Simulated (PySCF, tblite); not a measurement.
**C3H13GeNP2: geometry, infrared bands and NMR shifts**

Wanted: the infrared bands and NMR shifts of C3H13GeNP2 (`CC[CH2][Ge]([NH2])([PH2])[PH2]`), by calculation.

Computed with tblite 0.8.0 and PySCF 2.14.0, with density-fitted response routines of our own, on a single molecule in the gas phase. Atoms count from 0, in the outputs and in this text.

### Step 1. The starting structure

20 atoms, charge 0, multiplicity 1; geometry from: force field or distance geometry start.

Bonds of the start (Å): C0–C1 1.50, C1–C2 1.51, C2–Ge3 1.92, Ge3–N4 1.86, Ge3–P5 2.25, Ge3–P6 2.27, C0–H7 1.12, C0–H8 1.10, C0–H9 1.12, C1–H10 1.12, C1–H11 1.11, C2–H12 1.10, C2–H13 1.12, N4–H14 1.04, N4–H15 1.05, P5–H16 1.44, P5–H17 1.45, P6–H18 1.45, P6–H19 1.48.

### Step 2. Optimising the geometry with GFN2-xTB

Job settings and geometry (Å):

```
{"job": {"kind": "relax", "xc": "GFN2-xTB", "basis": "xTB"}, "charge": 0, "multiplicity": 1}
C     -2.066100     0.014100     0.861600
C     -1.724100    -0.968300    -0.220600
C     -0.704900    -0.431400    -1.198200
Ge     0.957300     0.089200    -0.395100
N      2.279200    -0.121300    -1.682200
P      1.040100     2.217600     0.330700
P      1.507100    -1.282400     1.327600
H     -1.240000     0.127600     1.609100
H     -2.257200     1.019100     0.451100
H     -2.956300    -0.351600     1.441200
H     -2.655700    -1.174800    -0.815600
H     -1.420600    -1.926200     0.247400
H     -0.491300    -1.267600    -1.887200
H     -1.153800     0.367900    -1.837700
H      1.967300     0.430900    -2.511300
H      3.147600     0.340800    -1.312700
H     -0.174000     2.970600     0.145200
H      1.584700     2.352400     1.670400
H      2.817000    -1.875300     1.181600
H      1.538900    -0.520400     2.591600
```

Command:

```
OMP_NUM_THREADS=1 python probes_run.py task.json out
```

The driver reads the jobs from task.json and runs them one after another.

The program printed:

```text
step      E/eV     max force
  0    -622.53221    2.765
  1    -622.98804    2.331
  2    -623.57621    1.931
  3    -623.94659    1.415
  4    -624.16611    0.989
  5    -624.21114    0.569
  6    -624.24747    0.332
  7    -624.25921    0.285
  8    -624.28590    0.301
  9    -624.29478    0.201
 10    -624.30161    0.194
 11    -624.30699    0.188
 12    -624.31632    0.283
 13    -624.32620    0.315
 14    -624.33492    0.264
 15    -624.34090    0.164
 16    -624.34534    0.117
 17    -624.34862    0.139
 18    -624.35132    0.170
 19    -624.35399    0.169
 20    -624.35723    0.158
 21    -624.36130    0.169
 22    -624.36583    0.200
 23    -624.37013    0.189
 24    -624.37390    0.179
 25    -624.37720    0.161
 26    -624.37994    0.145
 27    -624.38230    0.126
 28    -624.38458    0.110
 29    -624.38671    0.107
 30    -624.38836    0.102
 31    -624.38943    0.077
 32    -624.39015    0.053
 33    -624.39073    0.054
 34    -624.39124    0.059
 35    -624.39170    0.066
 36    -624.39220    0.069
 37    -624.39274    0.064
 38    -624.39320    0.050
 39    -624.39353    0.048
 40    -624.39382    0.045
 41    -624.39418    0.051
 42    -624.39464    0.065
 43    -624.39509    0.060
 44    -624.39544    0.050
 45    -624.39572    0.046
 46    -624.39599    0.043
 47    -624.39624    0.051
 48    -624.39644    0.037
 49    -624.39660    0.028
 50    -624.39675    0.029
 51    -624.39693    0.039
 52    -624.39715    0.044
 53    -624.39737    0.031
 54    -624.39756    0.038
 55    -624.39772    0.027
 56    -624.39785    0.034
 57    -624.39796    0.023
 58    -624.39806    0.023
 59    -624.39817    0.029
 60    -624.39832    0.053
 61    -624.39852    0.065
 62    -624.39875    0.056
 63    -624.39896    0.034
 64    -624.39912    0.032
 65    -624.39926    0.033
 66    -624.39943    0.043
 67    -624.39962    0.040
 68    -624.39982    0.040
 69    -624.39998    0.026
 70    -624.40012    0.029
 71    -624.40026    0.033
 72    -624.40042    0.030
 73    -624.40054    0.023
 74    -624.40063    0.021
 75    -624.40070    0.023
 76    -624.40078    0.024
 77    -624.40086    0.021
 78    -624.40094    0.025
 79    -624.40102    0.023
 80    -624.40110    0.030
 81    -624.40122    0.032
 82    -624.40134    0.023
 83    -624.40142    0.015
 84    -624.40146    0.020
 85    -624.40151    0.024
 86    -624.40159    0.022
 87    -624.40168    0.020
 88    -624.40177    0.016
 89    -624.40181    0.013
 90    -624.40184    0.013
 91    -624.40187    0.012
 92    -624.40190    0.011
 93    -624.40193    0.011
 94    -624.40195    0.011
 95    -624.40197    0.012
 96    -624.40201    0.014
 97    -624.40205    0.017
 98    -624.40209    0.017
 99    -624.40212    0.015
100    -624.40216    0.014
101    -624.40221    0.020
102    -624.40227    0.022
103    -624.40232    0.017
104    -624.40236    0.017
105    -624.40240    0.015
106    -624.40243    0.016
107    -624.40248    0.018
108    -624.40253    0.014
109    -624.40257    0.015
110    -624.40260    0.012
111    -624.40262    0.012
112    -624.40264    0.010
113    -624.40266    0.013
114    -624.40268    0.016
115    -624.40272    0.019
116    -624.40277    0.025
117    -624.40282    0.021
118    -624.40285    0.012
119    -624.40288    0.011
120    -624.40291    0.015
121    -624.40295    0.022
122    -624.40301    0.026
123    -624.40308    0.018
124    -624.40312    0.014
125    -624.40315    0.012
126    -624.40316    0.010
```

The steps of the relaxation: (not every step is listed)

```
step  energy from step 0 (eV)  largest force (eV/Å)
   0                   0.0000                2.7649
   1                  -0.4558                2.3307
   2                  -1.0440                1.9313
   3                  -1.4144                1.4146
   4                  -1.6339                0.9895
   5                  -1.6789                0.5686
   6                  -1.7153                0.3321
   7                  -1.7270                0.2854
   8                  -1.7537                0.3007
  19                  -1.8218                0.1694
  30                  -1.8562                0.1016
  41                  -1.8620                0.0508
  52                  -1.8649                0.0442
  63                  -1.8668                0.0342
  74                  -1.8684                0.0211
  85                  -1.8693                0.0237
  96                  -1.8698                0.0145
 107                  -1.8703                0.0184
 118                  -1.8706                0.0116
 121                  -1.8707                0.0224
 122                  -1.8708                0.0257
 123                  -1.8709                0.0175
 124                  -1.8709                0.0144
 125                  -1.8709                0.0122
 126                  -1.8709                0.0103
```

Distances of close pairs at the start and the end, largest changes first:

```
  bond  before (Å)  after (Å)  change (Å)
Ge3–P5       2.250      2.389      +0.139
C2–Ge3       1.918      2.018      +0.100
P6–H19       1.476      1.389      -0.087
Ge3–P6       2.270      2.352      +0.082
P5–H17       1.452      1.385      -0.067
P6–H18       1.445      1.385      -0.061
P5–H16       1.441      1.383      -0.058
N4–H15       1.051      1.011      -0.040
```

The final coordinates are the input of the step that follows.

### Step 3. Vibrational analysis with GFN2-xTB

Job settings and geometry (Å):

```
{"job": {"kind": "ir", "xc": "GFN2-xTB", "basis": "xTB"}, "charge": 0, "multiplicity": 1}
C     -2.132158    -0.084970     0.912897
C     -1.716784    -0.941631    -0.273336
C     -0.734938    -0.220322    -1.182697
Ge     1.028545     0.179142    -0.287532
N      2.258255    -0.321090    -1.573693
P      1.255710     2.504239     0.214052
P      1.392874    -1.332720     1.476544
H     -1.265745     0.136177     1.539099
H     -2.565228     0.855102     0.574481
H     -2.867355    -0.603932     1.523216
H     -2.605578    -1.222573    -0.846267
H     -1.254123    -1.861470     0.094394
H     -0.508229    -0.839625    -2.050638
H     -1.179182     0.708024    -1.546710
H      2.088211     0.073057    -2.488876
H      3.230202    -0.150232    -1.352835
H     -0.114459     2.690271     0.181274
H      1.237704     2.298313     1.583873
H      2.716858    -1.518958     1.116332
H      1.730273    -0.336124     2.383384
```

The program printed:

```text
mode    cm-1     km/mol
  1     -81.2     15.43
  2     -53.0     11.63
  3      39.2      0.16
  4      85.5      0.70
  5     102.8      3.00
  6     105.6      2.58
  7     135.2     11.45
  8     156.3     11.54
  9     162.1     12.32
 10     169.8      2.04
 11     206.5      3.91
 12     267.2      0.91
 13     295.7     11.60
 14     343.5     34.04
 15     398.0      7.91
 16     523.5    114.43
 17     533.1    121.51
 18     646.4     12.33
 19     650.7     42.58
 20     668.1     18.21
 21     677.1     37.47
 22     696.9      8.46
 23     733.6     65.85
 24     772.1     60.85
 25     832.0      7.89
 26     937.1      0.14
 27    1004.7     15.51
 28    1048.3      3.81
 29    1117.5      3.73
 30    1130.3     10.79
 31    1137.5      5.59
 32    1193.7      2.53
 33    1222.8      3.95
 34    1268.7      6.42
 35    1341.9      3.19
 36    1410.0      2.65
 37    1454.1      2.71
 38    1485.7      0.91
 39    1492.9      1.11
 40    1500.1      2.38
 41    1509.8     27.95
 42    2262.6    125.75
 43    2286.1     94.57
 44    2343.0    136.93
 45    2359.0    120.70
 46    2940.6     39.23
 47    2950.6     37.91
 48    2959.9     38.83
 49    2975.6     30.23
 50    2977.8    112.48
 51    3016.2     39.65
 52    3037.6     34.47
 53    3415.2      1.78
 54    3438.3      3.27
```

Which atoms move in the most intense modes:

```
cm⁻¹  km/mol                        atoms
 524   114.4   N4 33 %, C2 32 %, Ge3 12 %
 533   121.5   N4 36 %, C2 28 %, Ge3 12 %
 734    65.8  H12 26 %, C2 21 %, H13 19 %
2263   125.8           H19 74 %, H18 20 %
2286    94.6           H17 59 %, H16 35 %
2343   136.9           H18 73 %, H19 19 %
2359   120.7           H16 58 %, H17 34 %
2978   112.5                      H7 84 %
```

### Step 4. Shielding tensors: PBE0/pcSseg-1

Settings changed since step 3:

```diff
@@ -1,2 +1,2 @@
-{"job": {"kind": "ir", "xc": "GFN2-xTB", "basis": "xTB"}, "charge": 0, "multiplicity": 1}
+{"job": {"kind": "nmr", "xc": "PBE0", "basis": "pcSseg-1"}, "charge": 0, "multiplicity": 1}
 C     -2.132158    -0.084970     0.912897
```

With the program's defaults for keys left out, this is: GIAO PBE0/pcSseg-1 NMR shielding, non-relativistic, gas phase.

The program printed:

```text
coarse grid: 73040 points
cycle   1  E = -2935.5148560971  dE = -3.568e-01  |g| = 1.001e+00  |ddm| = 3.982e+00
cycle   2  E = -2935.4274312246  dE =  8.742e-02  |g| = 1.166e+00  |ddm| = 1.439e+00
cycle   3  E = -2935.6221529477  dE = -1.947e-01  |g| = 1.415e-01  |ddm| = 9.930e-01
cycle   4  E = -2935.6261866430  dE = -4.034e-03  |g| = 5.785e-02  |ddm| = 1.795e-01
cycle   5  E = -2935.6268421664  dE = -6.555e-04  |g| = 9.556e-03  |ddm| = 5.456e-02
cycle   6  E = -2935.6268643923  dE = -2.223e-05  |g| = 3.083e-03  |ddm| = 1.567e-02
cycle   7  E = -2935.6268669514  dE = -2.559e-06  |g| = 5.765e-04  |ddm| = 4.169e-03
final grid: 151344 points
cycle   8  E = -2935.6269396150  dE = -9.530e-08  |g| = 6.570e-04  |ddm| = 2.716e-03
cycle   9  E = -2935.6269395653  dE =  4.965e-08  |g| = 8.032e-04  |ddm| = 1.234e-03
cycle  10  E = -2935.6269397175  dE = -1.521e-07  |g| = 7.124e-05  |ddm| = 6.890e-04
cycle  11  E = -2935.6269397186  dE = -1.150e-09  |g| = 1.335e-05  |ddm| = 8.156e-05
cycle  12  E = -2935.6269397186  dE = -3.547e-11  |g| = 4.382e-06  |ddm| = 1.755e-05
converged SCF energy = -2935.6269397186

GIAO shielding tensors (ppm)
atom      isotropic    diamagn.    paramagn.     s11        s22        s33       span
  0 C      166.954     249.550     -82.596    157.301    161.762    181.800     24.499
  1 C      163.746     247.394     -83.648    156.403    163.188    171.647     15.244
  2 C      153.273     251.835     -98.562    135.259    155.737    168.822     33.563
  3 Ge    1268.009    2760.013   -1492.004   1217.237   1244.397   1342.392    125.155
  4 N      233.693     317.445     -83.752    205.504    241.377    254.198     48.693
  5 P      554.839     967.926    -413.087    482.169    547.143    635.204    153.034
  6 P      582.520     967.508    -384.988    473.748    631.716    642.098    168.350
  7 H       31.119      32.876      -1.757     26.325     32.214     34.818      8.492
  8 H       30.949      31.045      -0.096     27.075     29.006     36.765      9.690
  9 H       30.462      28.894       1.569     25.958     26.764     38.664     12.706
 10 H       29.820      29.516       0.304     23.886     27.608     37.967     14.081
 11 H       29.612      31.389      -1.778     25.364     29.184     34.287      8.923
 12 H       30.300      32.527      -2.227     24.408     29.831     36.662     12.254
 13 H       30.595      33.260      -2.665     26.386     29.711     35.687      9.302
 14 H       31.717      32.410      -0.694     23.410     28.231     43.510     20.100
 15 H       31.690      31.749      -0.059     23.714     28.171     43.184     19.470
 16 H       30.131      31.971      -1.840     24.162     29.491     36.742     12.580
 17 H       30.325      31.456      -1.131     24.797     28.905     37.271     12.474
 18 H       30.313      30.217       0.096     24.360     28.243     38.336     13.976
 19 H       30.529      30.344       0.185     24.719     28.467     38.400     13.681
```

Wall time 92 s (1 thread of Arm Neoverse N1, shared host); peak memory 0.94 GiB.

Shifts follow as δ = σ(reference) − σ, with reference shieldings (ppm) from runs at the same level and on the same kind of geometry: ¹H TMS 31.72, ¹³C TMS 186.9, ¹⁵N NH3 267.7, ³¹P H3PO4 318.4, ⁷³Ge GeMe4 1331. The references are single molecules in the gas phase, so shifts against H2O, NH3, PH3, H3PO4 or CFCl3 are not on the usual liquid scales and can be off by tens of ppm. Atoms listed in one row are averaged.

```
             atoms                            environment  σ (ppm)  δ (ppm)
                C2                   sp3 CH2 bonded to Ge    153.3     33.7
                C1                                sp3 CH2    163.7     23.2
                C0                          methyl carbon    167.0     20.0
          H10, H11                 hydrogen on an sp3 CH2    29.72     2.00
H16, H17, H18, H19  hydrogen on a phosphorus bonded to Ge    30.32     1.39
          H12, H13    hydrogen on an sp3 CH2 bonded to Ge    30.45     1.27
        H7, H8, H9            hydrogen on a methyl carbon    30.84     0.87
          H14, H15    hydrogen on a nitrogen bonded to Ge    31.70     0.01
               Ge3          germanium bonded to C, N, 2 P     1268       63
                N4             nitrogen bonded to Ge, 2 H    233.7     34.0
            P5, P6           phosphorus bonded to Ge, 2 H    568.7   -250.3
```

The run also stored atomic charges by several schemes (e):

```
 atoms  Mulliken    IAO  Hirshfeld  ESP fit
    C0     -0.28  -0.41      -0.12    -0.37
    C1     -0.26  -0.24      -0.07     0.18
    C2     -0.45  -0.48      -0.15    -0.25
   Ge3      0.32   0.68       0.34     0.71
    N4     -0.65  -0.80      -0.33    -0.98
P5, P6     -0.06  -0.10      -0.02    -0.37
```

Mayer bond orders: C0–C1 1.05, C1–C2 1.04, C2–Ge3 0.94, Ge3–N4 0.96, Ge3–P5 0.95, Ge3–P6 1.02.

### Step 5. Outcome

```
                                                                 quantity                             value
                                strongest single infrared mode (GFN2-xTB)             2343 cm⁻¹, 137 km/mol
                                             zero-point energy (GFN2-xTB)                     95.0 kcal/mol
                                   ¹³C shifts against TMS (PBE0/pcSseg-1)              33.7, 23.2, 20.0 ppm
   ¹H shifts against TMS (PBE0/pcSseg-1, means over atoms taken as alike)  2.00, 1.39, 1.27, 0.87, 0.01 ppm
                                ⁷³Ge shifts against GeMe4 (PBE0/pcSseg-1)                            63 ppm
                                   ¹⁵N shifts against NH3 (PBE0/pcSseg-1)                          34.0 ppm
³¹P shifts against H3PO4 (PBE0/pcSseg-1, means over atoms taken as alike)                        -250.3 ppm
```

**Reading.** Relaxing lowered the energy by 1.871 eV in 126 steps; the close pair that moved most is Ge3–P5, from 2.250 to 2.389 Å. The lowest mode is imaginary (81i cm⁻¹), so the xTB geometry is not a minimum. The strongest single mode, at 2343 cm⁻¹, moves mainly H18. Unscaled tight-binding wavenumbers are off by several per cent, some by more. Its intensities can rank the bands wrongly. At PBE0/pcSseg-1: Spin-orbit coupling is left out, which matters for shieldings and couplings at and beside the heavy atoms.
